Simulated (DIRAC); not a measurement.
# AtF+: HF/dyall-cv3z (DKH2, basis special F:cc-pVDZ-DK, open shell 1 in 2 spinors, uncontracted yes)

We compute a point of an energy scan of AtF+. 

Program for the calculation: DIRAC 26.1 (patched).

## 1. The structure to begin with

AtF+ has 2 atoms, charge +1, and is taken as a doublet.

Bond lengths: At1–F2 1.993 Å.

## 2. A point of an energy scan at HF/dyall-cv3z (DKH2, basis special F:cc-pVDZ-DK, open shell 1 in 2 spinors, uncontracted yes)

AtF.xyz

```xyz
2
geometry
At      0.00000000      0.00000000      0.00000000
F       0.00000000      0.00000000      1.99287527
```

scf.inp

```
**DIRAC
.TITLE
 AtF, DKH2
.WAVE FUNCTION
**HAMILTONIAN
.DKH2
.SPINFREE
**INTEGRALS
*READIN
.UNCONTRACT
**WAVE FUNCTION
.SCF
*SCF
.CLOSED SHELL
 92
.OPEN SHELL
 1
 1/2
**MOLECULE
*BASIS
.DEFAULT
dyall.cv3z
.SPECIAL
F BASIS cc-pVDZ-DK
*CHARGE
.CHARGE
 1
*END OF
```

On the command line:

```
$ pam --inp=scf.inp --mol=AtF.xyz --noarch --mw=163 --aw=368
```

The program printed:

```text
SCF - CYCLE
                                   -----------

* Convergence on norm of error vector (gradient).
  Desired convergence:1.000D-07
  Allowed convergence:1.000D-06

* ERGVAL - convergence in total energy
* FCKVAL - convergence in maximum change in total Fock matrix
* EVCVAL - convergence in error vector (gradient)
--------------------------------------------------------------------------------------------------------------------------------
           Energy               ERGVAL    FCKVAL    EVCVAL      Conv.acc    CPU          Integrals
--------------------------------------------------------------------------------------------------------------------------------
It.    1    -14069.00002052      0.00D+00  0.00D+00  0.00D+00               0.15663803s   Atom. scrpot
It.    2    -22919.17203769      8.85D+03  7.12D+01  3.72D+01               6.25000000s   LL
It.    3    -22919.06292343     -1.09D-01  1.10D+00  1.95D+00   DIIS   2    5.67200000s   LL
It.    4    -22918.98603147     -7.69D-02  1.23D+00  2.29D+00   DIIS   3    5.82100000s   LL
[... 12 lines of this table left out ...]
It.   17    -22919.53639711     -5.82D-11  1.03D-07  2.31D-08   DIIS   9    5.10700000s   LL
--------------------------------------------------------------------------------------------------------------------------------
* Convergence after   17 iterations.
      No 2-ints    :    0.15700000s
      LL           :    5.40012500s

                                   TOTAL ENERGY
                                   ------------

   Charge of molecule : 1

   Electronic energy                        :    -23122.670317315598

   Other contributions to the total energy
   Nuclear repulsion energy                 :       203.133920200716

   Sum of all contributions to the energy
   Total energy                             :    -22919.536397114884

[... 53 lines left out ...]
* Occupation in fermion symmetry E1
  * Inactive orbitals
      A1   A1   A1   B2   B1   A1   A1   B2   B1   A1   B2   B1   A2   A1   A1   A1   B2   B1
      A1   A1   B2   B1   A2   A1   A1   B2   B1   A2   A1   B2   B1   A1   A1   B2   B1   A1
      B2   B1   A2   A1   A1   A1   B1   B2   A1   B1
  * Active orbitals
      B2
  * Virtual orbitals
      A1   A1   B2   B1   A1   A2   A1   B2   B1   A1   B2   A1   A2   B1   B2   B1   A1   B2
      B1   A1   A1   B2   A1   B1   A2   A1   B2   B1   A1   A1   A2   B2   B1   B2   B1   A1
      A1   A1   B2   B1   A1   A2   A1   B2   B1   A1   A2   A1   B2   B1   A1   B2   A1   A2
      B1   B2   B1   A1   A2   A1   A1   A2   B2   B1   B2   B1   A1   B2   B1   A1   A1   B2
      B1   A1   B2   A1   A2   B1   A1   A1   A1   A2   B2   B1   B2   B1   A1   A1   B2   A1
      A2   B1   A1   B2   B1   A1   B2   B1   A1   A1   A2   B2   B1   B2   B1   A1   A1   A1
      B2   A1   A2   B1   A1   B2   B1   A1   A1   A2   B2   B1   B2   B1   A1   A1   B2   A1
      A2   B1   A1   B2   B1   A1   A1   A2   B2   B1   B2   B1   A1   A1   A1   B2   A1   A2
      B1   A1   B2   B1   A1   A1   A2   B2   B1   B2   B1   A1   A1   B2   A1   A2   B1   A1
      A1   B2   B1   A1   A1   A2   B2   B1   B2   B1   A1   A1   B2   A1   A2   B1   A1   B2
      B1   A1   A1   A1   A2   B2   B1   B2   B1   A1   A1   B2   A1   A2   B1   A1   B2   B1
      A1   A1   B2   A1   A2   B1   A1   B2   B1   A1   A1   A1   A1   B2   B1   A1   B2   A1
      A2   B1   A1   A1   B2   B1   A1   A1   B2   A1   A2   B1   A1   B2   B1   A1   A1   B2
      B1   A1   A1   A1   B2   B1   A1   A1   B2   B1   A1   A1   B2   B1   A1   A1   B2   B1
      A1   A1   A1   B2   B1   A1

* Occupation of subblocks
                       E1 :  A1   B1   B2   A2
  closed shells (f=1.0000):   21   11   10    4
  open shell #1 (f=0.5000):    0    0    1    0
 virtual shells (f=0.0000):  109   61   61   27
tot.num. of pos.erg shells:  130   72   72   31

* HOMO - LUMO gap:

    E(LUMO) :    -0.25771076 au (symmetry A1 )
  - E(HOMO) :    -0.62185124 au (symmetry B2 )
  ------------------------------------------
    gap     :     0.36414048 au

 * Closing HDF5 checkpoint file
    - Checkpoint file contains all required data, can be used for restarts
    - Checkpoint file closed

*****************************************************
********** E N D   of   D I R A C  output  **********
*****************************************************

>>>> Total WALL time used in DIRAC: 1min28s
```

It took 88 s on 1 thread of Intel Xeon Platinum 8375C at 2.90GHz (Ice Lake), shared host; peak memory 0.1 GiB.

## 3. Outcome

At HF/dyall-cv3z (DKH2, basis special F:cc-pVDZ-DK, open shell 1 in 2 spinors, uncontracted yes):

| quantity | value |
| --- | --- |
| total energy | -22919.53640 Eh |
| HOMO energy (partly filled) | -16.92 eV |
| LUMO energy | -7.01 eV |
